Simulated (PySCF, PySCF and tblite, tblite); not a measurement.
# C7H11N: a path driven as pyramidal inversion, and NMR exchange

How fast is pyramidal inversion in C7H11N (`N[C@H]1[C@@H]2C=C[C@H]1CC2`), and when do the exchanging lines merge?

Programs: PySCF 2.14.0 with density-fitted response routines of our own, and tblite 0.8.0. All values are computed, except where a source is named. Atoms count from 0 throughout.

## 1. The starting structure

19 atoms, charge 0, multiplicity 1; geometry from: force field or distance geometry start.

Bonds of the start (Å): C1–C2 1.53, C1–C5 1.55, C1–H10 1.09, C2–C3 1.53, C2–C7 1.54, C2–H11 1.09, C3–C4 1.36, C3–H12 1.06, C4–C5 1.51, C4–H13 1.07, C5–C6 1.54, C5–H14 1.10, C6–C7 1.55, C6–H15 1.10, C6–H16 1.10, C7–H17 1.10, C7–H18 1.10, N0–C1 1.48, N0–H8 1.02, N0–H9 1.02.

## 2. GFN2-xTB relaxation, start minimum

Job settings and geometry (Å):

```
{"job": {"xc": "GFN2-xTB", "basis": "xTB", "kind": "relax"}, "charge": 0, "multiplicity": 1}
N      2.090500    -0.610800     0.412700
C      1.067100     0.423300     0.153000
C      0.187700     0.219500    -1.081900
C     -0.760900     1.404700    -0.893300
C     -0.957200     1.520800     0.445400
C     -0.151700     0.430500     1.111900
C     -0.852600    -0.903200     0.788600
C     -0.619500    -1.047200    -0.734800
H      2.745900    -0.626500    -0.362800
H      1.662700    -1.537200     0.451900
H      1.581400     1.389800     0.147800
H      0.696700     0.212900    -2.041300
H     -1.225700     1.982900    -1.656500
H     -1.600400     2.226800     0.932300
H      0.073000     0.624300     2.168300
H     -1.923200    -0.887600     1.052100
H     -0.393500    -1.740300     1.332600
H     -0.054300    -1.965300    -0.956700
H     -1.575800    -1.108100    -1.276700
```

Run with:

```bash
> OMP_NUM_THREADS=1 python ens_run.py task.json out
```

One launch serves the whole session.

The log of the run:

```text
step      E/eV     max force
  0    -639.04999    2.063
  1    -639.10732    1.745
  2    -639.13714    0.292
  3    -639.14426    0.199
  4    -639.15397    0.178
  5    -639.15716    0.127
  6    -639.16023    0.123
  7    -639.16241    0.116
  8    -639.16425    0.102
  9    -639.16516    0.096
 10    -639.16580    0.087
 11    -639.16651    0.078
 12    -639.16736    0.086
 13    -639.16815    0.065
 14    -639.16880    0.061
 15    -639.16941    0.052
 16    -639.17003    0.056
 17    -639.17052    0.042
 18    -639.17077    0.029
 19    -639.17089    0.021
 20    -639.17097    0.021
 21    -639.17104    0.017
 22    -639.17108    0.013
 23    -639.17111    0.013
 24    -639.17113    0.012
 25    -639.17116    0.011
 26    -639.17119    0.012
 27    -639.17122    0.014
 28    -639.17126    0.018
 29    -639.17131    0.021
 30    -639.17138    0.022
 31    -639.17145    0.022
 32    -639.17150    0.016
 33    -639.17154    0.016
 34    -639.17157    0.015
 35    -639.17161    0.019
 36    -639.17164    0.013
 37    -639.17166    0.010
 38    -639.17167    0.009
 39    -639.17169    0.011
 40    -639.17171    0.010
 41    -639.17172    0.007
 42    -639.17172    0.008
 43    -639.17173    0.007
 44    -639.17174    0.008
 45    -639.17174    0.005
 46    -639.17175    0.003
 47    -639.17175    0.003
```

Hardware: 1 thread of AMD EPYC 7B13, shared host.

The energy fell by 0.122 eV, and the atoms moved 0.05 Å (root mean square).

## 3. Relaxed scan, inversion

Job settings and geometry (Å):

```
{"job": {"xc": "GFN2-xTB", "basis": "xTB", "coordinate": [["t", [9, 1, 8, 0], 0.3333333333333333], ["t", [1, 8, 9, 0], 0.3333333333333333], ["t", [8, 9, 1, 0], 0.3333333333333333]], "kind": "drive"}, "charge": 0, "multiplicity": 1}
N      2.059845    -0.608427     0.439788
C      1.073112     0.394065     0.141290
C      0.159932     0.233399    -1.105400
C     -0.776649     1.385618    -0.875316
C     -0.947697     1.509798     0.435552
C     -0.129850     0.439586     1.104789
C     -0.845942    -0.892800     0.781058
C     -0.635440    -1.040443    -0.736926
H      2.814336    -0.579235    -0.235812
H      1.659431    -1.538265     0.430820
H      1.589095     1.359452     0.119136
H      0.644977     0.192913    -2.079154
H     -1.241648     1.950582    -1.663151
H     -1.588579     2.195202     0.959664
H      0.093863     0.583571     2.157698
H     -1.901087    -0.839682     1.046500
H     -0.398111    -1.714547     1.339247
H     -0.063039    -1.936251    -0.983263
H     -1.576352    -1.085288    -1.283980
```

The log of the run:

```text
point  coordinate     E/eV
  0    -26.700     -639.13904
  1    -18.200     -639.07115
  2     -9.300     -639.00797
  3     -0.000     -638.98421
  4      9.300     -639.00971
  5     18.200     -639.06992
  6     26.700     -639.13782
  7     34.300     -639.16983
```

Hardware: 1 thread of AMD EPYC 7B13, shared host.

The highest point is number 3, 3.6 kcal/mol above the first.

## 4. Nudged elastic band, leg 1

Changed since step 3:

```diff
@@ -1,2 +1,2 @@
-{"job": {"xc": "GFN2-xTB", "basis": "xTB", "coordinate": [["t", [9, 1, 8, 0], 0.3333333333333333], ["t", [1, 8, 9, 0], 0.3333333333333333], ["t", [8, 9, 1, 0], 0.3333333333333333]], "kind": "drive"}, "charge": 0, "multiplicity": 1}
+{"job": {"xc": "GFN2-xTB", "basis": "xTB", "kind": "neb"}, "charge": 0, "multiplicity": 1}
 N      2.059845    -0.608427     0.439788
```

The log of the run:

```text
image   E - E0 / eV
  0       0.0000
  1       0.0281
  2       0.1889
  3       0.0588
  4       0.0190
  5       0.0051
  6       0.0000
```

Hardware: 1 thread of AMD EPYC 7B13, shared host.

The highest point is number 2, 4.4 kcal/mol above the first.

## 5. Saddle search, leg 1

Job settings and geometry (Å):

```
{"job": {"xc": "GFN2-xTB", "basis": "xTB", "kind": "saddle"}, "charge": 0, "multiplicity": 1}
N      2.027379    -0.654606     0.250263
C      1.066706     0.368420     0.077773
C      0.107252     0.229583    -1.139362
C     -0.801987     1.392065    -0.879788
C     -0.934347     1.514800     0.436390
C     -0.118791     0.432723     1.083149
C     -0.846089    -0.895358     0.776477
C     -0.684001    -1.038250    -0.746967
H      3.002708    -0.449726     0.249453
H      1.740571    -1.600365     0.387572
H      1.591157     1.327015     0.049138
H      0.571053     0.180672    -2.121317
H     -1.273515     1.972697    -1.652472
H     -1.540559     2.219679     0.977112
H      0.124470     0.575133     2.133564
H     -1.892155    -0.848086     1.077691
H     -0.376881    -1.718754     1.315205
H     -0.120412    -1.932828    -1.010952
H     -1.642560    -1.074814    -1.262929
```

The log of the run:

```text
step      E/eV     max force
  0    -638.98283   0.0868
  1    -638.98483   0.1515
  2    -638.98472   0.0477
  3    -638.98509   0.1110
  4    -638.98516   0.0359
  5    -638.98532   0.0314
  6    -638.98534   0.0000
lowest wavenumbers (cm-1): -701.1 179.9 239.4 253.1 345.5 369.4
```

Hardware: 1 thread of AMD EPYC 7B13, shared host.

Point group Cs; 1 imaginary mode, 701i cm⁻¹, carried by H8, H9, N0. Steps downhill from it reached both ends.

## 6. Shieldings, start: PBE0/pcSseg-1

Job settings and geometry (Å):

```
{"job": {"kind": "nmr", "xc": "PBE0", "basis": "pcSseg-1", "pop": false}, "charge": 0, "multiplicity": 1}
N      2.059845    -0.608427     0.439788
C      1.073112     0.394065     0.141290
C      0.159932     0.233399    -1.105400
C     -0.776649     1.385618    -0.875316
C     -0.947697     1.509798     0.435552
C     -0.129850     0.439586     1.104789
C     -0.845942    -0.892800     0.781058
C     -0.635440    -1.040443    -0.736926
H      2.814336    -0.579235    -0.235812
H      1.659431    -1.538265     0.430820
H      1.589095     1.359452     0.119136
H      0.644977     0.192913    -2.079154
H     -1.241648     1.950582    -1.663151
H     -1.588579     2.195202     0.959664
H      0.093863     0.583571     2.157698
H     -1.901087    -0.839682     1.046500
H     -0.398111    -1.714547     1.339247
H     -0.063039    -1.936251    -0.983263
H     -1.576352    -1.085288    -1.283980
```

The log of the run:

```text
coarse grid: 15488 points
cycle   1  E = -327.5461104076  dE =  1.296e+00  |g| = 4.615e-01  |ddm| = 3.912e+00
cycle   2  E = -327.5313139413  dE =  1.480e-02  |g| = 5.443e-01  |ddm| = 1.029e+00
cycle   3  E = -327.6014224446  dE = -7.011e-02  |g| = 5.227e-02  |ddm| = 5.931e-01
cycle   4  E = -327.6018800113  dE = -4.576e-04  |g| = 2.152e-02  |ddm| = 7.980e-02
cycle   5  E = -327.6019743891  dE = -9.438e-05  |g| = 8.049e-03  |ddm| = 2.884e-02
cycle   6  E = -327.6019889028  dE = -1.451e-05  |g| = 2.210e-03  |ddm| = 8.498e-03
cycle   7  E = -327.6019900803  dE = -1.178e-06  |g| = 4.872e-04  |ddm| = 2.329e-03
final grid: 148544 points
cycle   8  E = -327.6498721026  dE = -5.804e-05  |g| = 9.448e-03  |ddm| = 5.081e-02
cycle   9  E = -327.6498578527  dE =  1.425e-05  |g| = 1.239e-02  |ddm| = 2.262e-02
cycle  10  E = -327.6498945169  dE = -3.666e-05  |g| = 7.776e-04  |ddm| = 1.307e-02
cycle  11  E = -327.6498946223  dE = -1.054e-07  |g| = 3.698e-04  |ddm| = 1.166e-03
cycle  12  E = -327.6498946532  dE = -3.092e-08  |g| = 1.054e-04  |ddm| = 3.883e-04
cycle  13  E = -327.6498946555  dE = -2.267e-09  |g| = 4.407e-05  |ddm| = 1.298e-04
cycle  14  E = -327.6498946559  dE = -4.744e-10  |g| = 4.168e-06  |ddm| = 4.260e-05
converged SCF energy = -327.6498946559

GIAO shielding tensors (ppm)
atom      isotropic    diamagn.    paramagn.     s11        s22        s33       span
  0 N      222.151     315.268     -93.117    189.894    216.487    260.071     70.177
  1 C      112.822     243.112    -130.290     74.704    114.930    148.831     74.127
  2 C      135.467     247.230    -111.763    123.023    130.469    152.909     29.886
  3 C       42.552     253.951    -211.400    -61.136     35.377    153.414    214.550
  4 C       41.125     253.922    -212.796    -63.694     32.436    154.635    218.329
  5 C      138.694     245.152    -106.458    126.358    136.344    153.380     27.022
  6 C      163.323     246.425     -83.102    145.098    167.381    177.489     32.392
  7 C      163.863     246.358     -82.495    146.958    167.526    177.105     30.147
  8 H       30.976      30.819       0.157     23.754     26.843     42.330     18.577
  9 H       31.210      32.443      -1.233     24.232     31.786     37.612     13.380
 10 H       28.983      31.100      -2.117     23.753     29.528     33.669      9.916
 11 H       29.605      32.543      -2.938     25.978     26.712     36.125     10.148
 12 H       25.399      31.685      -6.286     24.142     25.315     26.739      2.597
 13 H       25.257      31.572      -6.315     24.086     25.254     26.431      2.346
 14 H       29.372      31.359      -1.987     25.527     26.245     36.345     10.818
 15 H       30.649      29.521       1.128     25.539     27.123     39.286     13.747
 16 H       30.038      30.434      -0.396     26.250     26.757     37.107     10.857
 17 H       30.011      30.670      -0.658     26.330     26.690     37.015     10.686
 18 H       30.627      29.626       1.002     25.634     27.088     39.161     13.527
```

Run time: 25 s. Hardware: 1 thread of AMD EPYC 7B13, shared host; peak memory 0.87 GiB.

Key values: HOMO -6.63 eV, LUMO 0.56 eV; dipole 1.24 D.

[end of part 1 of 2]
